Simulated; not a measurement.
# EuFe2As2: the cost of one run

Computed with an electronic-structure code (DFT PBE+U (U_eff = 6 eV on Eu 4f), scalar-relativistic, plane waves, PAW, unless a step's input says otherwise).

**1. The starting structure**

Symmetry: Fmmm, No. 69, orthorhombic system. The conventional cell has a = 5.498 Å, b = 5.555 Å, c = 12.059 Å, α = 90.00°, β = 90.00°, γ = 90.00°. Eu (site symmetry mmm) has 8 As at 3.21 to 3.23 Å and 8 Fe at 3.59 Å as nearest neighbours. Fe (site symmetry 222) is surrounded by 4 As at 2.38 Å. As (site symmetry mm2) is surrounded by 4 Fe at 2.38 Å and 4 Eu at 3.21 to 3.23 Å.

As a file:

```
Eu Fe As
1.0
     0.00000    2.77730    6.02950
     2.74915    0.00000    6.02950
     2.74915    2.77730    0.00000
Eu Fe As
1 2 2
Direct
  0.00000 0.00000 0.00000
  0.75000 0.75000 0.75000
  0.25000 0.25000 0.25000
  0.36320 0.36320 0.63680
  0.63680 0.63680 0.36320
```

The moments start at Eu 7.00; Fe 2.50 μB.

**2. First run, at the start cell**

The input, input.yaml:

```yaml
crystal:
  lattice:
    - [0.0, 2.7773, 6.0295]
    - [2.74915, 0.0, 6.0295]
    - [2.74915, 2.7773, 0.0]
  atoms:
    - { symbol: Eu, position: [0.0, 0.0, 0.0], spin: 7.0 }
    - { symbol: Fe, position: [0.75, 0.75, 0.75], spin: 2.5 }
    - { symbol: Fe, position: [0.25, 0.25, 0.25], spin: 2.5 }
    - { symbol: As, position: [0.3632, 0.3632, 0.6368] }
    - { symbol: As, position: [0.6368, 0.6368, 0.3632] }
basis:
  ecutwfc: 420
  ecutrho_ratio: 4
kpoints:
  mp_grid: { grid: [4, 4, 4] }
hamiltonian:
  xc: pbe
  hubbard: { sites: [{ species: Eu, l: f, u_eff: 6.0 }] }
scf:
  occupations: { method: gaussian, width: 0.05 }
output:
  forces: true
  stress: true
  eigenvalues: true
  populations: true
  hubbard: { sites: [{ species: Eu, l: f }] }
magnetization:
  spin_polarized: true
```

Started as:

```
dft run input.yaml --threads 8 --pin off --max-ram 22528MiB --backend cpu --events-out ev --progress --plain --runs-dir out
```

What time and memory should one allow on 8 threads of Arm Neoverse V2, shared host?

About 9 s, with a peak of 0.72 GiB.
